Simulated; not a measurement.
# ZrSnO4: the cell at several levels of theory, part 2 of 3

The system is ZrSnO4, tetragonal host, a generated structure that needn't be the ground state.

Plane waves. Earlier steps stand in the parts before.

**3. Relaxing with r2SCAN**

The cell of step 2 is the starting point.

input.yaml

```yaml
crystal:
  lattice:
    - [3.6092530647, 0.0, 0.0]
    - [0.0, 3.6092530647, 0.0]
    - [0.0, 0.0, 5.4433909695]
  atoms:
    - { symbol: Sn, position: [0.5, 0.5, 0.5] }
    - { symbol: Zr, position: [0.0, 0.0, 0.0] }
    - { symbol: O, position: [0.5, 0.0, 0.6826165151] }
    - { symbol: O, position: [0.0, 0.5, 0.8214497399] }
    - { symbol: O, position: [0.0, 0.5, 0.3173834849] }
    - { symbol: O, position: [0.5, 0.0, 0.1785502601] }
kpoints:
  mp_grid: { grid: [6, 6, 4] }
hamiltonian:
  xc: r2scan
scf:
  occupations: { method: fermi_dirac, width: 0.02 }
relax:
  f_tol: 0.005
  cell: {}
```

The run is started by

```sh
$ dft run input.yaml --threads 4 --pin off --max-ram 6451MiB --backend cpu --events-out ev --progress --plain --runs-dir out
```

The log of the run:

```text
Warning: RAYON_NUM_THREADS=4 ignored (pool sized by the plan → 4); use --threads N
Engine: dft, aarch64-unknown-linux-gnu
Pseudopotentials: kind: paw
Pseudopotential: Sn, paw, valence charge 14, recommended cutoff 500 eV (meta_gga), Sn.paw
Pseudopotential: Zr, paw, valence charge 12, recommended cutoff 500 eV (meta_gga), Zr.paw
Pseudopotential: O, paw, valence charge 6, recommended cutoff 500 eV (meta_gga), O.paw
Functional definition: r2SCAN
  parameter k0 = 0.174
  parameter k1 = 0.065
  parameter a1 = 4.9479
  exchange = r2scan_x(k0 = k0, k1 = k1, a1 = a1)
  correlation = r2scan_c
Crystal: 6 atoms, lattice volume = 70.909 Å³
Basis set: ecut = 500 eV, 1803 PW (Γ), exchange–correlation on 108×108×160 points (64 copies of the dense FFT grid, shifted against one another)
Bands: 31, of which v1, the nominal top of the filled ones, is band 25 counted from 1 (24 counted from 0)
Symmetry: 8 space group operations
Space group: P-4m2 (ITA 115), of the structure as read, at distance tolerance 4.1e-5 Å
k-points: 30 of 144 (time reversal used)
Non-local potential: Sn, projectors of the file, l = 0: 2, l = 1: 2, l = 2: 2, l = 3: 2
Non-local potential: Zr, projectors of the file, l = 0: 3, l = 1: 2, l = 2: 2, l = 3: 2
Non-local potential: O, projectors of the file, l = 0: 2, l = 1: 2, l = 2: 1
PAW form: soft (Blöchl's): semilocal exchange-correlation on the pseudo side does not see the compensation charge
PAW frozen core: Sn, regenerated for the run's functional (the file was generated under x = pbe(κ = 0.804, μ = 0.2195149727645171), c = pbe(β = 0.06672455060314922))
PAW frozen core: Zr, regenerated for the run's functional (the file was generated under x = pbe(κ = 0.804, μ = 0.2195149727645171), c = pbe(β = 0.06672455060314922))
PAW frozen core: O, regenerated for the run's functional (the file was generated under x = pbe(κ = 0.804, μ = 0.2195149727645171), c = pbe(β = 0.06672455060314922))
PAW one-centre angular grid: Sn, 590 points (default); XC on 249 of its mesh's 2787 points in the sphere
PAW one-centre angular grid: Zr, 590 points (default); XC on 160 Gauss nodes
PAW one-centre angular grid: O, 302 points (default); XC on 160 Gauss nodes
Initial density: superposition of atomic densities (neutral atoms: chi_scale 0, normalization atom), corrected by the library's trained network
Initial wavefunctions: pseudopotential atomic-orbital guess
Functional: x = r2scan, c = r2scan; τ floored in thin density (d = 2e-4 eV/Å³)
SCF iter   1: F=—  HF=-12513.641744 eV  |F-HF|=—  |Δ(HF+E_count)|=         —  Δρ=1.29e-2  dr2=1.27e-1  dr2_τ=3.00e-1  ethr=1.77e-3  ⟨swp⟩=6.0  Hψ=3868  notcnv=0
preconditioner: auto → Resta (q_TF=auto, 2.574 Å⁻¹)  ε∞=3.7  [insulator: Δε(μ)=2.426 eV  Ē_g=18.522 eV  σ=0.020 eV  W_gap=1.00  n_scr=20 (ndim 8)  ℏωp=30.6 eV  f_vac=0.023  D(μ)=0.00/eV (n_scr^D=0)  ε∞_Penn≈3.7]
SCF iter   2: F=—  HF=-12513.741821 eV  |F-HF|=—  |Δ(HF+E_count)|=   1.00e-1  Δρ=6.57e-3  dr2=1.43e-2  dr2_τ=4.26e-3  ethr=2.55e-4  ⟨swp⟩=2.0  Hψ=1759  notcnv=0  defer=45
SCF iter   3: F=—  HF=-12513.741536 eV  |F-HF|=—  |Δ(HF+E_count)|=   2.85e-4  Δρ=2.69e-3  dr2=3.03e-3  dr2_τ=3.56e-4  ethr=2.87e-5  ⟨swp⟩=2.2  Hψ=1750  notcnv=0  defer=15
automatic band count: iteration 3 solves 30 bands in place of 31: the levels show a gap, and the empty bands left out lie too high to hold charge; the band table lists the bands solved (type scf.n_extra_bands for more)
SCF iter   4: F=—  HF=-12513.741444 eV  |F-HF|=—  |Δ(HF+E_count)|=   9.17e-5  Δρ=8.57e-4  dr2=3.88e-4  dr2_τ=8.43e-5  ethr=6.05e-6  ⟨swp⟩=2.3  Hψ=1454  notcnv=0  defer=15
SCF iter   5: F=—  HF=-12513.741397 eV  |F-HF|=—  |Δ(HF+E_count)|=   4.73e-5  Δρ=1.88e-4  dr2=1.67e-5  dr2_τ=3.04e-6  ethr=7.76e-7  ⟨swp⟩=2.0  Hψ=1325  notcnv=0  defer=15
SCF iter   6: F=—  HF=-12513.741398 eV  |F-HF|=—  |Δ(HF+E_count)|=   1.42e-6  Δρ=4.93e-5  dr2=1.39e-6  dr2_τ=1.41e-7  ethr=3.34e-8  ⟨swp⟩=2.5  Hψ=1475  notcnv=0  defer=15
SCF iter   7: F=—  HF=-12513.741398 eV  |F-HF|=—  |Δ(HF+E_count)|=   3.41e-7  Δρ=1.45e-5  dr2=1.70e-7  dr2_τ=8.83e-9  ethr=2.78e-9  ⟨swp⟩=2.0  Hψ=1510  notcnv=0  defer=15
SCF iter   8: F=-12513.741398 eV  HF=-12513.741398 eV  |F-HF|=9.46e-11  |Δ(HF+E_count)|=   2.42e-8  Δρ=1.87e-6  dr2=3.07e-9  dr2_τ=2.44e-10  ethr=2.00e-10  ⟨swp⟩=5.0  Hψ=3156  notcnv=0
SCF 1 converged in 8 iterations: F = -12513.741398 eV  dr2 = 3.07e-9
relax step   1: F+E_penalty+E_count = -12513.74139843 eV  Δ(F+E_penalty+E_count) = +0.000e0 eV  max|allowed force component| = 3.020e-1 eV/Å  Δτ_max = 0.0000 Å  P = -6.005 GPa  Ω = 70.909 Å³  (8 SCF iters, dr2 threshold 1.00e-7 eV, accepted)
Crystal: 6 atoms, lattice volume = 68.149 Å³
Basis set: ecut = 500 eV, 1771 PW (Γ), exchange–correlation on 108×108×160 points (64 copies of the dense FFT grid, shifted against one another)
Initial density: handed on by an earlier stage of this run
Initial wavefunctions: those handed on with the density
iter 1 solved again at ethr=4.46e-5 eV; its pass at ethr=3.10e-3 eV (dr2=2.23e-2 eV) is discarded
SCF iter   1: F=—  HF=-12513.747585 eV  |F-HF|=—  |Δ(HF+E_count)|=         —  Δρ=6.29e-3  dr2=2.22e-2  dr2_τ=1.17e-1  ethr=4.46e-5  ⟨swp⟩=1.3  Hψ=4958  notcnv=0
automatic band count: iteration 1 solves 29 bands in place of 31: the levels show a gap, and the empty bands left out lie too high to hold charge; the band table lists the bands solved (type scf.n_extra_bands for more)
preconditioner: auto → Resta (q_TF=auto, 2.591 Å⁻¹)  ε∞=4.1  [insulator: Δε(μ)=2.604 eV  Ē_g=17.843 eV  σ=0.020 eV  W_gap=1.00  n_scr=20 (ndim 8)  ℏωp=31.2 eV  f_vac=0.016  D(μ)=0.00/eV (n_scr^D=0)  ε∞_Penn≈4.1]
SCF iter   2: F=—  HF=-12513.787713 eV  |F-HF|=—  |Δ(HF+E_count)|=   4.01e-2  Δρ=2.74e-3  dr2=4.93e-3  dr2_τ=3.52e-4  ethr=4.43e-5  ⟨swp⟩=2.2  Hψ=1616  notcnv=0
SCF iter   3: F=—  HF=-12513.787223 eV  |F-HF|=—  |Δ(HF+E_count)|=   4.90e-4  Δρ=8.50e-4  dr2=4.56e-4  dr2_τ=4.80e-5  ethr=9.86e-6  ⟨swp⟩=2.1  Hψ=1327  notcnv=0
SCF iter   4: F=—  HF=-12513.787265 eV  |F-HF|=—  |Δ(HF+E_count)|=   4.10e-5  Δρ=2.34e-4  dr2=4.90e-5  dr2_τ=3.51e-6  ethr=9.11e-7  ⟨swp⟩=2.8  Hψ=1621  notcnv=0
SCF iter   5: F=—  HF=-12513.787269 eV  |F-HF|=—  |Δ(HF+E_count)|=   4.88e-6  Δρ=1.98e-4  dr2=2.25e-5  dr2_τ=2.87e-6  ethr=9.80e-8  ⟨swp⟩=2.0  Hψ=1330  notcnv=0
SCF iter   6: F=—  HF=-12513.787265 eV  |F-HF|=—  |Δ(HF+E_count)|=   4.32e-6  Δρ=5.11e-5  dr2=1.45e-6  dr2_τ=1.48e-7  ethr=4.50e-8  ⟨swp⟩=2.0  Hψ=1294  notcnv=0
SCF iter   7: F=-12513.787265 eV  HF=-12513.787265 eV  |F-HF|=1.47e-7  |Δ(HF+E_count)|=   1.40e-7  Δρ=2.04e-5  dr2=2.14e-7  dr2_τ=3.08e-8  ethr=1.20e-9  ⟨swp⟩=5.0  Hψ=3306  notcnv=0
SCF 2 converged in 7 iterations: F = -12513.787265 eV  dr2 = 2.14e-7
relax step   2: F+E_penalty+E_count = -12513.78726506 eV  Δ(F+E_penalty+E_count) = -4.587e-2 eV  max|allowed force component| = 6.185e-2 eV/Å  Δτ_max = 0.0267 Å  P = +1.312 GPa  Ω = 68.149 Å³  energy of the carried Pulay correction = +1.659e-3 eV  (7 SCF iters, dr2 threshold 6.00e-7 eV, accepted)
Crystal: 6 atoms, lattice volume = 68.615 Å³
iter 1 solved again at ethr=1.55e-6 eV; its pass at ethr=3.10e-3 eV (dr2=7.73e-4 eV) is discarded
SCF iter   1: F=—  HF=-12513.786695 eV  |F-HF|=—  |Δ(HF+E_count)|=         —  Δρ=1.17e-3  dr2=7.53e-4  dr2_τ=2.70e-3  ethr=1.55e-6  ⟨swp⟩=2.0  Hψ=4824  notcnv=0
automatic band count: iteration 1 solves 29 bands in place of 31: the levels show a gap, and the empty bands left out lie too high to hold charge; the band table lists the bands solved (type scf.n_extra_bands for more)
preconditioner: auto → Resta (q_TF=auto, 2.588 Å⁻¹)  ε∞=4.0  [insulator: Δε(μ)=2.537 eV  Ē_g=17.788 eV  σ=0.020 eV  W_gap=1.00  n_scr=20 (ndim 8)  ℏωp=31.1 eV  f_vac=0.023  D(μ)=0.00/eV (n_scr^D=0)  ε∞_Penn≈4.0]
SCF iter   2: F=—  HF=-12513.788763 eV  |F-HF|=—  |Δ(HF+E_count)|=   2.07e-3  Δρ=5.46e-4  dr2=1.83e-4  dr2_τ=1.13e-5  ethr=1.51e-6  ⟨swp⟩=2.0  Hψ=1680  notcnv=0
SCF iter   3: F=—  HF=-12513.788743 eV  |F-HF|=—  |Δ(HF+E_count)|=   1.99e-5  Δρ=1.49e-4  dr2=1.45e-5  dr2_τ=1.79e-6  ethr=3.65e-7  ⟨swp⟩=2.0  Hψ=1218  notcnv=0
SCF iter   4: F=—  HF=-12513.788745 eV  |F-HF|=—  |Δ(HF+E_count)|=   2.31e-6  Δρ=6.18e-5  dr2=2.70e-6  dr2_τ=2.95e-7  ethr=2.90e-8  ⟨swp⟩=2.1  Hψ=1212  notcnv=0
SCF iter   5: F=—  HF=-12513.788745 eV  |F-HF|=—  |Δ(HF+E_count)|=   6.06e-8  Δρ=4.21e-5  dr2=1.00e-6  dr2_τ=1.58e-7  ethr=1.20e-9  ⟨swp⟩=5.6  Hψ=3601  notcnv=0
SCF iter   6: F=-12513.788745 eV  HF=-12513.788745 eV  |F-HF|=1.05e-8  |Δ(HF+E_count)|=   1.18e-7  Δρ=8.98e-6  dr2=5.03e-8  dr2_τ=2.21e-9  ethr=1.20e-9  ⟨swp⟩=5.0  Hψ=3041  notcnv=0
SCF 3 converged in 6 iterations: F = -12513.788745 eV  dr2 = 5.03e-8
relax step   3: F+E_penalty+E_count = -12513.78874508 eV  Δ(F+E_penalty+E_count) = -1.480e-3 eV  max|allowed force component| = 1.692e-2 eV/Å  Δτ_max = 0.0018 Å  P = -0.029 GPa  Ω = 68.615 Å³  energy of the carried Pulay correction = +1.374e-3 eV  (6 SCF iters, dr2 threshold 6.00e-7 eV, accepted)
Crystal: 6 atoms, lattice volume = 68.621 Å³
iter 1 solved again at ethr=4.10e-8 eV; its pass at ethr=3.10e-3 eV (dr2=2.05e-5 eV) is discarded
SCF iter   1: F=—  HF=-12513.788897 eV  |F-HF|=—  |Δ(HF+E_count)|=         —  Δρ=2.81e-4  dr2=2.26e-5  dr2_τ=2.69e-4  ethr=4.10e-8  ⟨swp⟩=3.0  Hψ=5221  notcnv=0
automatic band count: iteration 1 solves 29 bands in place of 31: the levels show a gap, and the empty bands left out lie too high to hold charge; the band table lists the bands solved (type scf.n_extra_bands for more)
preconditioner: auto → Resta (q_TF=auto, 2.588 Å⁻¹)  ε∞=4.0  [insulator: Δε(μ)=2.538 eV  Ē_g=17.786 eV  σ=0.020 eV  W_gap=1.00  n_scr=20 (ndim 8)  ℏωp=31.1 eV  f_vac=0.022  D(μ)=0.00/eV (n_scr^D=0)  ε∞_Penn≈4.0]
SCF iter   2: F=—  HF=-12513.789002 eV  |F-HF|=—  |Δ(HF+E_count)|=   1.05e-4  Δρ=1.68e-4  dr2=8.55e-6  dr2_τ=5.68e-7  ethr=4.10e-8  ⟨swp⟩=2.0  Hψ=1620  notcnv=0
SCF iter   3: F=—  HF=-12513.789003 eV  |F-HF|=—  |Δ(HF+E_count)|=   1.30e-6  Δρ=4.66e-5  dr2=9.82e-7  dr2_τ=2.46e-7  ethr=1.71e-8  ⟨swp⟩=2.0  Hψ=1340  notcnv=0
SCF iter   4: F=-12513.789004 eV  HF=-12513.789003 eV  |F-HF|=8.21e-8  |Δ(HF+E_count)|=   1.53e-7  Δρ=2.13e-5  dr2=1.08e-7  dr2_τ=2.10e-8  ethr=1.20e-9  ⟨swp⟩=5.0  Hψ=3420  notcnv=0
SCF 4 converged in 4 iterations: F = -12513.789004 eV  dr2 = 1.08e-7
relax step   4: F+E_penalty+E_count = -12513.78900350 eV  Δ(F+E_penalty+E_count) = -2.584e-4 eV  max|allowed force component| = 6.080e-3 eV/Å  Δτ_max = 0.0012 Å  P = -0.087 GPa  Ω = 68.621 Å³  energy of the carried Pulay correction = +1.371e-3 eV  (4 SCF iters, dr2 threshold 6.00e-7 eV, accepted)
Crystal: 6 atoms, lattice volume = 68.589 Å³
iter 1 solved again at ethr=7.97e-9 eV; its pass at ethr=3.10e-3 eV (dr2=3.98e-6 eV) is discarded
SCF iter   1: F=—  HF=-12513.789034 eV  |F-HF|=—  |Δ(HF+E_count)|=         —  Δρ=9.71e-5  dr2=3.99e-6  dr2_τ=4.02e-5  ethr=7.97e-9  ⟨swp⟩=2.2  Hψ=4723  notcnv=0
automatic band count: iteration 1 solves 29 bands in place of 31: the levels show a gap, and the empty bands left out lie too high to hold charge; the band table lists the bands solved (type scf.n_extra_bands for more)
preconditioner: auto → Resta (q_TF=auto, 2.588 Å⁻¹)  ε∞=4.0  [insulator: Δε(μ)=2.542 eV  Ē_g=17.790 eV  σ=0.020 eV  W_gap=1.00  n_scr=20 (ndim 8)  ℏωp=31.1 eV  f_vac=0.022  D(μ)=0.00/eV (n_scr^D=0)  ε∞_Penn≈4.0]
SCF iter   2: F=—  HF=-12513.789045 eV  |F-HF|=—  |Δ(HF+E_count)|=   1.10e-5  Δρ=4.90e-5  dr2=1.03e-6  dr2_τ=7.99e-8  ethr=7.97e-9  ⟨swp⟩=2.0  Hψ=1581  notcnv=0
SCF iter   3: F=—  HF=-12513.789045 eV  |F-HF|=—  |Δ(HF+E_count)|=   2.64e-8  Δρ=1.26e-5  dr2=8.69e-8  dr2_τ=1.58e-8  ethr=2.05e-9  ⟨swp⟩=2.1  Hψ=1215  notcnv=0
SCF iter   4: F=-12513.789045 eV  HF=-12513.789045 eV  |F-HF|=9.19e-9  |Δ(HF+E_count)|=   1.75e-8  Δρ=6.02e-6  dr2=2.04e-8  dr2_τ=3.12e-9  ethr=9.41e-11  ⟨swp⟩=5.0  Hψ=3509  notcnv=0
SCF 5 converged in 4 iterations: F = -12513.789045 eV  dr2 = 2.04e-8
relax step   5: F+E_penalty+E_count = -12513.78904451 eV  Δ(F+E_penalty+E_count) = -4.100e-5 eV  max|allowed force component| = 1.892e-3 eV/Å  Δτ_max = 0.0006 Å  P = +0.006 GPa  Ω = 68.589 Å³  energy of the carried Pulay correction = +1.390e-3 eV  (4 SCF iters, dr2 threshold 4.71e-8 eV, accepted)
Initial wavefunctions: pseudopotential atomic-orbital guess (no wavefunctions were taken with the density)
iter 1 solved again at ethr=7.26e-8 eV; its pass at ethr=3.10e-3 eV (dr2=3.63e-5 eV) is discarded
SCF iter   1: F=—  HF=-12513.787605 eV  |F-HF|=—  |Δ(HF+E_count)|=         —  Δρ=1.12e-4  dr2=8.35e-7  dr2_τ=4.61e-6  ethr=7.26e-8  ⟨swp⟩=3.8  Hψ=6635  notcnv=0
preconditioner: auto → Resta (q_TF=auto, 2.588 Å⁻¹)  ε∞=3.8  [insulator: Δε(μ)=2.542 eV  Ē_g=18.616 eV  σ=0.020 eV  W_gap=1.00  n_scr=20 (ndim 8)  ℏωp=31.1 eV  f_vac=0.022  D(μ)=0.00/eV (n_scr^D=0)  ε∞_Penn≈3.8]
SCF iter   2: F=—  HF=-12513.787605 eV  |F-HF|=—  |Δ(HF+E_count)|=   5.45e-7  Δρ=5.81e-5  dr2=2.37e-7  dr2_τ=2.98e-7  ethr=1.67e-9  ⟨swp⟩=2.2  Hψ=1367  notcnv=0
SCF iter   3: F=—  HF=-12513.787606 eV  |F-HF|=—  |Δ(HF+E_count)|=   4.33e-7  Δρ=1.11e-5  dr2=5.00e-8  dr2_τ=1.31e-8  ethr=4.74e-10  ⟨swp⟩=2.0  Hψ=1498  notcnv=0
SCF iter   4: F=—  HF=-12513.787606 eV  |F-HF|=—  |Δ(HF+E_count)|=   9.15e-9  Δρ=1.58e-6  dr2=1.12e-9  dr2_τ=1.59e-10  ethr=9.99e-11  ⟨swp⟩=2.0  Hψ=1293  notcnv=0
SCF iter   5: F=-12513.787606 eV  HF=-12513.787606 eV  |F-HF|=2.55e-11  |Δ(HF+E_count)|=  2.96e-10  Δρ=3.31e-7  dr2=4.62e-11  dr2_τ=8.41e-12  ethr=1.00e-12  ⟨swp⟩=4.0  Hψ=4260  notcnv=0
SCF 6 converged in 5 iterations: F = -12513.787606 eV  dr2 = 4.62e-11
relax step   6: F+E_penalty+E_count = -12513.78760569 eV  Δ(F+E_penalty+E_count) = +1.439e-3 eV  max|allowed force component| = 1.820e-3 eV/Å  Δτ_max = 0.0000 Å  P = +0.021 GPa  Ω = 68.589 Å³  stress off target by 2.30e-2 GPa  SCF on the basis re-selected at this cell (its energy is not comparable with the rows above)  (5 SCF iters)
basis re-selected at this cell: Δ(F+E_penalty+E_count) = +1.439e-3 eV, ΔP = +0.014 GPa vs the last step (what re-selecting the basis moved, of the pressure what is left beyond the Pulay correction that the steps carried, after the strain that the cell walked since its last selection, with what the two solves' SCF thresholds leave and, on support functions, any second-order correction that the steps lacked; it is no measure of the basis error at this ecutwfc). This SCF's stress stands 2.30e-2 GPa from its target on what of the cell is left free (relax.cell.stress_tol is 5.00e-2 GPa) and its largest allowed force component is 1.82e-3 eV/Å (relax.f_tol is 5.00e-3 eV/Å): within both
SCF converged after 5 iterations
Free energy (F): -12513.787606 eV
Harris-Foulkes:  -12513.787606 eV  (|F-HF|=2.55e-11)
Internal energy: -12513.787606 eV  (E = F + TS)
E sigma→0 (E₀):  -12513.787606 eV
Fermi energy:    11.468618 eV
--- Per-component energies (eV) ---
  E_band       = -151.202258
  E_kinetic    = 1232.049448
  E_local      = -2477.121995  (includes V_loc(G=0)·N_el)
  E_nonlocal   = 235.274054
  E_hartree    = 1080.385177
  E_xc         = -823.733579
  E_vxc        = -737.928325  (∫ρ·V_xc dr)
  E_paw        = -7781.428501  (= ΣΔE_a)
  E_vpaw       = -609.731699  (= ΣTr[D̂ρ^β])
  E_aug_tail   = 0.003877  (compensation charges beyond the density's cutoff)
  E_vtau       = 45.481962  (kinetic-family band-sum trace: ∫τ·v_τ [+ j·A + Jᵃ·Aᵃ] dr)
  E_ewald      = -3979.658902
  E_core_change = 0.442815  (= ΣΔE_core)
  E_smearing   = -0.000000  (= −TS)
  E_closure    = -0.000000  (closes the sum)
  Σ components = -12513.787606   (vs F -12513.787606, Δ=0.00e0)
--- Forces (eV/Å), atoms counted from 1 ---
  atom   1  Sn     0.00000000     0.00000000    -0.00000000
  atom   2  Zr    -0.00000000    -0.00000000     0.00000000
  atom   3  O      0.00000000     0.00000000     0.00182041
  atom   4  O      0.00000000     0.00000000    -0.00180731
  atom   5  O      0.00000000     0.00000000    -0.00182041
  atom   6  O      0.00000000     0.00000000     0.00180731
  max |Σ_I F_I| component: 6.77e-17 eV/Å
--- Stress (GPa, compression-positive) ---
        0.022990      -0.000000      -0.000000
       -0.000000       0.022990      -0.000000
       -0.000000      -0.000000       0.015850
  P = ⅓ Tr σ = 0.0206 GPa (0.206 kbar)
--- Relaxed structure (5 steps of the walk, 5 accepted, 1 SCFs on fresh bases) ---
  F+E_penalty+E_count = -12513.78760569 eV   max|allowed force component| = 1.820e-3 eV/Å   (the final SCF, on the basis selected at the relaxed cell)
  cell:  # Å, volume = 68.5891 Å³
    - [3.5774937260823667, -2.624076227334705e-35, -5.038226356482633e-34]
    - [-2.624076227334705e-35, 3.5774937260823667, 0.0]
    - [-7.598535031916366e-34, 0.0, 5.359166990065434]
  atoms:
    - { symbol: Sn, position: [0.5, 0.5, 0.5000000000000001] }
    - { symbol: Zr, position: [-5.05816871355573e-34, 7.408362965192292e-137, -8.236092143148846e-84] }
    - { symbol: O, position: [0.5, 6.681911775230489e-52, 0.6825217110060087] }
    - { symbol: O, position: [-2.3234225519409837e-34, 0.5, 0.8169880796756182] }
    - { symbol: O, position: [1.4118404980694013e-34, 0.5, 0.3174782889939915] }
    - { symbol: O, position: [0.5, 6.681911775230489e-52, 0.18301192032438204] }
```

It took 16 s on 4 threads of Arm Neoverse V2, shared host; peak memory 0.5 GiB.

The path of the relaxation:

```tsv
step	energy change (meV/atom)	largest force (eV/Å)	pressure (GPa)	volume (Å³/atom)
1	0.0	0.3020	-6.01	11.818
2	-7.6	0.0619	1.31	11.358
3	-7.9	0.0169	-0.03	11.436
4	-7.9	0.0061	-0.09	11.437
5	-7.9	0.0019	0.01	11.432
6	-7.7	0.0018	0.02	11.432
```

Step 6 solves the same cell on a plane-wave basis chosen anew, so the energy can jump there without a move.

The table lists every geometry solved, with passes on a fresh basis, whose energies don't compare exactly with the rows above.

|  | before | after | change |
| --- | --- | --- | --- |
| a (Å) | 3.609 | 3.577 | -0.88 % |
| c (Å) | 5.443 | 5.359 | -1.55 % |
| volume (Å³/atom) | 11.818 | 11.432 | -3.27 % |
| shortest distance (Å) | 2.050 | 2.039 | -0.54 % |
| space group | P-4m2 | P-4m2 | same |

(Part 2 of 3 ends here.)
